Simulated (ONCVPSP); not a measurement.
# Ti: generating and testing an ONCV potential

Task: generate the file, and judge it by its errors in other configurations, its logarithmic derivatives, its ghosts and its cutoff.

Program: ONCVPSP 4.0.1.1 (patched build). Reference atom: PBE, scalar-relativistic, spherical and spin-unpolarised. All values are calculated.

## 1. Starting point

Typed settings, in words:

| Quantity | Value |
| --- | --- |
| element | titanium (Ti, Z = 22) |
| type | optimised norm-conserving Vanderbilt (ONCV) |
| frozen core | [Ne] 3s2 |
| valence charge | 10 |
| reference configuration | 3p6 3d2 4s2 |
| partial waves | 4s: rc 2.85 bohr, ncon 4, nbas 8, qcut 2.4 1/bohr, 2 projectors, debl 1.3 Ha; 3p: rc 1.40 bohr, ncon 3, nbas 7, qcut 11.4 1/bohr, 3 projectors, debl 2.3 Ha; 3d: rc 1.35 bohr, ncon 5, nbas 9, qcut 10.3 1/bohr, 2 projectors, debl 3 Ha; f scattering state at 0.16 Ha: rc 2.35 bohr, ncon 4, nbas 8, qcut 5.1 1/bohr, 2 projectors, debl 0.4 Ha |
| local potential | polynomial inside 1.05 bohr (lpopt 4, dvloc0 0 Ha) |
| core correction | not asked for |

## 2. Generation

Input file Ti.dat:

```
# ATOM AND REFERENCE CONFIGURATION
# atsym  z   nc   nv     iexc    psfile
  Ti 22.00    4    3        4      upf
#
#   n    l    f
    1    0    2.00
    2    0    2.00
    2    1    6.00
    3    0    2.00
    3    1    6.00
    3    2    2.00
    4    0    2.00
#
# PSEUDOPOTENTIAL AND OPTIMIZATION
# lmax
    3
#
#   l,   rc,      ep,       ncon, nbas, qcut
    0    2.85    0.00    4    8    2.40
    1    1.40    0.00    3    7   11.40
    2    1.35    0.00    5    9   10.30
    3    2.35    0.16    4    8    5.10
#
# LOCAL POTENTIAL
# lloc, lpopt,  rc(5),   dvloc0
    4    4    1.05    0.00
#
# VANDERBILT-KLEINMAN-BYLANDER PROJECTORs
# l, nproj, debl
    0    2    1.30
    1    3    2.30
    2    2    3.00
    3    2    0.40
#
# MODEL CORE CHARGE
# icmod, fcfact, rcfact
    0    0.00    0.00
#
# LOG DERIVATIVE ANALYSIS
# epsh1, epsh2, depsh
   -3.00    5.00    0.02
#
# OUTPUT GRID
# rlmax, drl
    6.00    0.01
#
# TEST CONFIGURATIONS
# ncnf
    4
# nvcnf
#   n    l    f
    3
    3    1    6.00
    3    2    2.00
    4    0    1.00
#
    3
    3    1    6.00
    3    2    2.00
    4    0    0.00
#
    3
    3    1    6.00
    3    2    1.00
    4    0    0.00
#
    3
    3    1    6.00
    3    2    3.00
    4    0    0.00
#
```

Command:

```console
oncvpsp.x < Ti.dat > Ti.out
```

What the program wrote to Ti.out (without the consistency checks and plot data):

```text
ONCVPSP  (Optimized Norm-Conservinng Vanderbilt PSeudopotential)
scalar-relativistic version 4.0.1.1, modified

#   n    l    f        energy (Ha)
    1    0    2.00    -1.7892815E+02
    2    0    2.00    -1.9732061E+01
    2    1    6.00    -1.6326222E+01
    3    0    2.00    -2.3017400E+00
    3    1    6.00    -1.4281096E+00
    3    2    2.00    -1.5651097E-01
    4    0    2.00    -1.6415853E-01

Reference configufation results
  iterations    22
  all-electron total energy (Ha)   -8.53564434D+02

Begin loop to  construct optimized pseudo wave functions
and semi-local pseudopoentials for all angular momenta

   Wellstate for l =  0  n =  6
     eigenvalue =   1.1358
     asymptotic potential =   1.6358
     half-point radius =  5.8464

Calculating optimized projector #   1

 for l=   0

    Fraction of norm inside rc  0.342500
    Optimizing pswf for qcut=   2.40 a_B^-1,  ecut=   2.88 Ha
    Residual kinetic energy error=  4.07D-04 Ha

    Energy error per electron        Cutoff
         Ha          eV             Ha
         0.01000     0.27211        1.39
         0.00100     0.02721        2.50
         0.00010     0.00272        6.39
         0.00001     0.00027       19.25

Calculating optimized projector #   2

 for l=   0

    Fraction of norm inside rc  0.156323
    Optimizing pswf for qcut=   2.40 a_B^-1,  ecut=   2.88 Ha
    Residual kinetic energy error=  1.44D-02 Ha

    Energy error per electron        Cutoff
         Ha          eV             Ha
         0.01000     0.27211        2.96
         0.00100     0.02721        6.03
         0.00010     0.00272       14.42
         0.00001     0.00027       23.49

   Wellstate for l =  1  n =  5
     eigenvalue =   0.8719
     asymptotic potential =   1.3719
     half-point radius =  4.8382

   Wellstate for l =  1  n =  6
     eigenvalue =   3.1719
     asymptotic potential =   3.6719
     half-point radius =  3.6224

Calculating optimized projector #   1

 for l=   1

    Fraction of norm inside rc  0.791597
    Optimizing pswf for qcut=  11.40 a_B^-1,  ecut=  64.99 Ha
    Residual kinetic energy error=  1.73D-08 Ha

    Energy error per electron        Cutoff
         Ha          eV             Ha
         0.01000     0.27211       14.55
         0.00100     0.02721       20.15
         0.00010     0.00272       39.67
         0.00001     0.00027       48.42

Calculating optimized projector #   2

 for l=   1

    Fraction of norm inside rc  0.047312
    Optimizing pswf for qcut=  11.40 a_B^-1,  ecut=  64.99 Ha
    Residual kinetic energy error=  4.08D-09 Ha

    Energy error per electron        Cutoff
         Ha          eV             Ha
         0.01000     0.27211       12.04
         0.00100     0.02721       16.79
         0.00010     0.00272       31.63
         0.00001     0.00027       43.85

Calculating optimized projector #   3

 for l=   1

    Fraction of norm inside rc  0.059371
    Optimizing pswf for qcut=  11.40 a_B^-1,  ecut=  64.99 Ha
    Residual kinetic energy error=  1.25D-08 Ha

    Energy error per electron        Cutoff
         Ha          eV             Ha
         0.01000     0.27211       14.45
         0.00100     0.02721       19.41
         0.00010     0.00272       37.90
         0.00001     0.00027       48.14

   Wellstate for l =  2  n =  5
     eigenvalue =   2.8435
     asymptotic potential =   3.3435
     half-point radius =  3.0085

Calculating optimized projector #   1

 for l=   2

    Fraction of norm inside rc  0.488961
    Optimizing pswf for qcut=  10.30 a_B^-1,  ecut=  53.06 Ha
    Residual kinetic energy error=  9.50D-05 Ha

    Energy error per electron        Cutoff
         Ha          eV             Ha
         0.01000     0.27211       36.77
         0.00100     0.02721       45.32
         0.00010     0.00272       53.48
         0.00001     0.00027      146.41

Calculating optimized projector #   2

 for l=   2

    Fraction of norm inside rc  0.096939
    Optimizing pswf for qcut=  10.30 a_B^-1,  ecut=  53.06 Ha
    Residual kinetic energy error=  4.65D-04 Ha

    Energy error per electron        Cutoff
         Ha          eV             Ha
         0.01000     0.27211       40.43
         0.00100     0.02721       49.99
         0.00010     0.00272       81.87
         0.00001     0.00027      186.52

   Wellstate for l =  3  n =  4
     eigenvalue =   0.1600
     asymptotic potential =   0.6600
     half-point radius = 14.7752

   Wellstate for l =  3  n =  5
     eigenvalue =   0.5600
     asymptotic potential =   1.0600
     half-point radius =  9.1945

Calculating optimized projector #   1

 for l=   3

    Fraction of norm inside rc  0.001393
    Optimizing pswf for qcut=   5.11 a_B^-1,  ecut=  13.04 Ha
    Residual kinetic energy error=  5.05D-08 Ha

    Energy error per electron        Cutoff
         Ha          eV             Ha
         0.01000     0.27211        0.43
         0.00100     0.02721        1.06
         0.00010     0.00272        2.89
         0.00001     0.00027        6.63

Calculating optimized projector #   2

 for l=   3

    Fraction of norm inside rc  0.033785
    Optimizing pswf for qcut=   5.11 a_B^-1,  ecut=  13.04 Ha
    Residual kinetic energy error=  3.27D-06 Ha

    Energy error per electron        Cutoff
         Ha          eV             Ha
         0.01000     0.27211        2.00
         0.00100     0.02721        5.36
         0.00010     0.00272        9.00
         0.00001     0.00027       11.82

Construct Vanderbilt / Kleinmman-Bylander projectors

B matrix Hermiticity error, ll=   0
   1   2   -3.6484E-05

  Orthonormal projector coefficients  5.1437E+00  4.5770E-01

B matrix Hermiticity error, ll=   1
   1   2   -1.6787E-04
   1   3    3.4843E-04
   2   3    7.1472E-05

  Orthonormal projector coefficients  3.9925E+00  9.7104E-01  1.2928E-01

B matrix Hermiticity error, ll=   2
   1   2   -1.9466E-04

  Orthonormal projector coefficients -8.6299E+00 -2.0696E+00

B matrix Hermiticity error, ll=   3
   1   2    1.4247E-07

  Orthonormal projector coefficients -4.3005E+00 -1.6529E+00

Pseudoatom total energy  -37.602076

Diagnostic tests using Vanderbilt-Kleinman-Bylander pseudopotentials
  1 or more projectors used as specified by nproj input data

   l    rcore       rmatch      e in        delta e   norm test  slope test

   0   2.8601149   2.9469542  -0.1641585  -0.0000003   1.0000141   1.0000810
   0   2.8601149   2.9469542   1.1358415   0.0000023   1.0000964   1.0000964

   1   1.4035367   1.4461511  -1.4281096  -0.0000066   1.0001059   1.0001241
   1   1.4035367   1.4461511   0.8718904   0.0000280   1.0002603   1.0002603
   1   1.4035367   1.4461511   3.1718904   0.0001371   1.0002957   1.0002957

   2   1.3540537   1.3951657  -0.1565110   0.0000029   1.0000480   1.0000440
   2   1.3540537   1.3951657   2.8434890   0.0000436   1.0002175   1.0002175

   3   2.3618271   2.4335372   0.1600000   0.0000050   1.0000188   1.0000188
   3   2.3618271   2.4335372   0.5600000   0.0000083   1.0000314   1.0000314

 Testing for bound ghosts
   n   l    E NL Schr. Eq   E Basis Diag.   E Cutoff

       0                       -1.366261     31.85  WARNING - GHOST(-)
   1   0       -0.164159       -0.162051     31.85

   2   1       -1.428116       -1.427912    153.78

   3   2       -0.156508       -0.136145    241.36

 Testing for highly-localized positive-energy ghosts
       l    <radius>/rc     E Basis Diag.   E Cutoff

Test configuration 0

   n   l     f        eae           eps        diff
   1   0  2.0000 -178.92814636
   2   0  2.0000  -19.73206107
   2   1  6.0000  -16.32622220
   3   0  2.0000   -2.30174004
   3   1  6.0000   -1.42810959   -1.42811623   -6.64D-06
   3   2  2.0000   -0.15651097   -0.15650806    2.91D-06
   4   0  2.0000   -0.16415853   -0.16415879   -2.59D-07

    Total energies and differences
      AE_ref= -8.53564434D+02  AE_tst= -8.53564434D+02  dif=  0.00D+00
      PS_ref= -3.76020757D+01  PS_tst= -3.76020757D+01  dif=  2.13D-14
      PSP excitation error= -2.13D-14

Test configuration 1

   n   l     f        eae           eps        diff
   1   0  2.0000 -179.19977875
   2   0  2.0000  -19.99822907
   2   1  6.0000  -16.59286259
   3   0  2.0000   -2.56945398
   3   1  6.0000   -1.69605428   -1.69333315    2.72D-03
   3   2  2.0000   -0.41776036   -0.41603858    1.72D-03
   4   0  1.0000   -0.38038938   -0.38055416   -1.65D-04

    Total energies and differences
      AE_ref= -8.53564434D+02  AE_tst= -8.53294436D+02  dif=  2.70D-01
      PS_ref= -3.76020757D+01  PS_tst= -3.73319518D+01  dif=  2.70D-01
      PSP excitation error= -1.26D-04

Test configuration 2

   n   l     f        eae           eps        diff
   1   0  2.0000 -179.52514372
   2   0  2.0000  -20.31618171
   2   1  6.0000  -16.91144416
   3   0  2.0000   -2.88664728
   3   1  6.0000   -2.01257144   -2.00490351    7.67D-03
   3   2  2.0000   -0.72322626   -0.71778478    5.44D-03

    Total energies and differences
      AE_ref= -8.53564434D+02  AE_tst= -8.52795674D+02  dif=  7.69D-01
      PS_ref= -3.76020757D+01  PS_tst= -3.68332798D+01  dif=  7.69D-01
      PSP excitation error= -3.61D-05

Test configuration 3

   n   l     f        eae           eps        diff
   1   0  2.0000 -180.15988853
   2   0  2.0000  -20.98142276
   2   1  6.0000  -17.57409133
   3   0  2.0000   -3.49278910
   3   1  6.0000   -2.60632768   -2.59973011    6.60D-03
   3   2  1.0000   -1.27486526   -1.26771942    7.15D-03

    Total energies and differences
      AE_ref= -8.53564434D+02  AE_tst= -8.51805360D+02  dif=  1.76D+00
      PS_ref= -3.76020757D+01  PS_tst= -3.58494306D+01  dif=  1.75D+00
      PSP excitation error=  6.43D-03

Test configuration 4

   n   l     f        eae           eps        diff
   1   0  2.0000 -179.04183319
   2   0  2.0000  -19.81497727
   2   1  6.0000  -16.41195376
   3   0  2.0000   -2.40756705
   3   1  6.0000   -1.54122886   -1.53546966    5.76D-03
   3   2  3.0000   -0.29490433   -0.29289327    2.01D-03

    Total energies and differences
      AE_ref= -8.53564434D+02  AE_tst= -8.53292677D+02  dif=  2.72D-01
      PS_ref= -3.76020757D+01  PS_tst= -3.73264365D+01  dif=  2.76D-01
      PSP excitation error= -3.88D-03
```

Wall time 6.9 s (1 thread of Neoverse-N1, shared host).

Partial waves on a coarse radial grid (AE all-electron, PS pseudo):

```tsv
r (bohr)	3p AE	3p PS
0.143	-0.5072	0.0665
0.285	-0.3089	0.2473
0.428	0.2243	0.4972
0.570	0.6686	0.7454
0.713	0.9308	0.9313
0.855	1.0285	1.0181
0.998	1.0151	1.0106
1.140	0.9384	0.9377
1.283	0.8317	0.8317
1.425	0.7176	0.7175
1.568	0.6065	0.6065
1.710	0.5062	0.5061
1.853	0.4176	0.4175
1.995	0.3423	0.3423
2.138	0.2786	0.2786
2.280	0.2261	0.2260
2.423	0.1826	0.1825
2.565	0.1473	0.1472
2.708	0.1183	0.1183
2.850	0.0951	0.0951
2.992	0.0762	0.0762
3.135	0.0610	0.0609
3.278	0.0487	0.0487
3.420	0.0389	0.0389
3.563	0.0309	0.0309
3.705	0.0247	0.0247
```

## 3. Transferability, from the output's test configurations

The tests as a table, with energies relative to 3p6 3d2 4s2.

| valence configuration | charge | ΔE all-electron (eV) | error AE − PS (meV) |
| --- | --- | --- | --- |
| 3p6 3d2 4s1 | +1 | 7.347 | -3.4 |
| 3p6 3d2 4s0 | +2 | 20.919 | -1.0 |
| 3p6 3d1 4s0 | +3 | 47.867 | +175 |
| 3p6 3d3 4s0 | +1 | 7.395 | -106 |

## 4. Scattering by logarithmic derivatives

Taken from the files of the generation run. The phase is arctan(r·R′/R) of the radial function R, unwrapped, with energies in Ha. A pole is an energy at which the radial function vanishes at the test radius. The pseudo phase is shifted by a multiple of π to meet the all-electron one at the reference energy. Levels narrower than the energy grid can be missing from the poles. The last column is the largest difference on the grid between −0.5 and +0.5 Ha.

```tsv
channel	radius (bohr)	reference (Ha)	poles AE	poles PS	window around the reference with phases within 0.05 rad (Ha)	largest difference near zero (rad)
s	2.89	-0.16	-2.29, 0.74, 4.19	-1.36, 0.74, 3.49	-1.3 to 1.9	0.000
p	1.42	-1.43	-0.20	-0.20	the whole range	0.000
d	1.37	-0.16	1.35	1.35	the whole range	0.000
f	2.39	0.16	2.56	2.50, 4.40	below 2.9	0.000
```

Phases (rad) along the scan:

```tsv
E (Ha)	s AE	s PS	f AE	f PS
-2.98	1.390	1.392	1.387	1.387
-2.54	1.364	1.371	1.373	1.373
-2.10	-1.788	1.341	1.355	1.355
-1.66	-1.841	1.294	1.332	1.332
-1.22	-1.926	-1.922	1.300	1.300
-0.78	-2.142	-2.142	1.255	1.255
-0.34	-3.192	-3.192	1.181	1.181
0.10	-4.393	-4.393	1.042	1.042
0.54	-4.650	-4.650	0.695	0.695
0.98	-4.778	-4.778	-0.301	-0.301
1.42	-4.918	-4.919	-1.106	-1.107
1.86	-5.327	-5.356	-1.379	-1.382
2.30	-7.170	-7.279	-1.512	-1.520
2.74	-7.622	-7.674	-1.608	-1.635
3.18	-7.741	-7.793	-1.713	-1.883
3.62	-7.801	-7.881	-1.915	-4.275
4.06	-7.843	-8.049	-2.896	-4.632
4.50	-7.880	-10.341	-4.260	-4.731
4.94	-7.922	-10.844	-4.505	-4.809
```

## 5. Plane-wave cutoff and ghosts

From the same output: the cutoffs (Ha) at which the residual kinetic energy of the hardest occupied pseudo-wave falls to 1 and 0.1 mHa per electron are 45 Ha and 53 Ha.

The program's own ghost test: GHOST(-) flagged for s at -37.2 eV; no localised positive-energy state flagged.

Cutoff (Ha) at which the first wave of each channel reaches a given error (Ha per electron):

```tsv
error	s	p	d	f
1.0e-02	1.4	14.5	36.8	0.4
3.2e-03	2.0	16.9	41.3	0.7
1.0e-03	2.5	20.2	45.3	1.1
3.2e-04	3.1	33.5	48.9	1.7
1.0e-04	6.4	39.7	53.5	2.9
3.2e-05	16.1	44.4	95.3	4.7
1.0e-05	19.3	48.4	146.4	6.6
```

## 6. Outcome

```
                                                quantity                      value
  cutoffs for 1 and 0.1 mHa per electron, occupied waves            45 Ha and 53 Ha
                                            bound ghosts             s at -37.18 eV
                                          GHOST(+) flags         none at low energy
                            largest test error (AE − PS)  +175 meV, for 3p6 3d1 4s0
largest phase difference near zero energy, channels read                  0.000 rad
```

**Reading.** A bound ghost (s) makes it unfit for use: electrons can fall into a state that the atom doesn't have. The worst unpolarised test, 3p6 3d1 4s0, is off by 175 meV on 47.9 eV; by total energies transferability rates as poor. That test lies far up in energy; among those under 40 eV, nearer to bonding, the largest error is 106 meV. By its cutoff, 45 Ha for the looser tolerance, it is hard. At the looser tolerance the 3d wave is the slowest; 3p needs 20 Ha. Near zero energy the phases of the channels with partial waves agree within 0.001 rad.
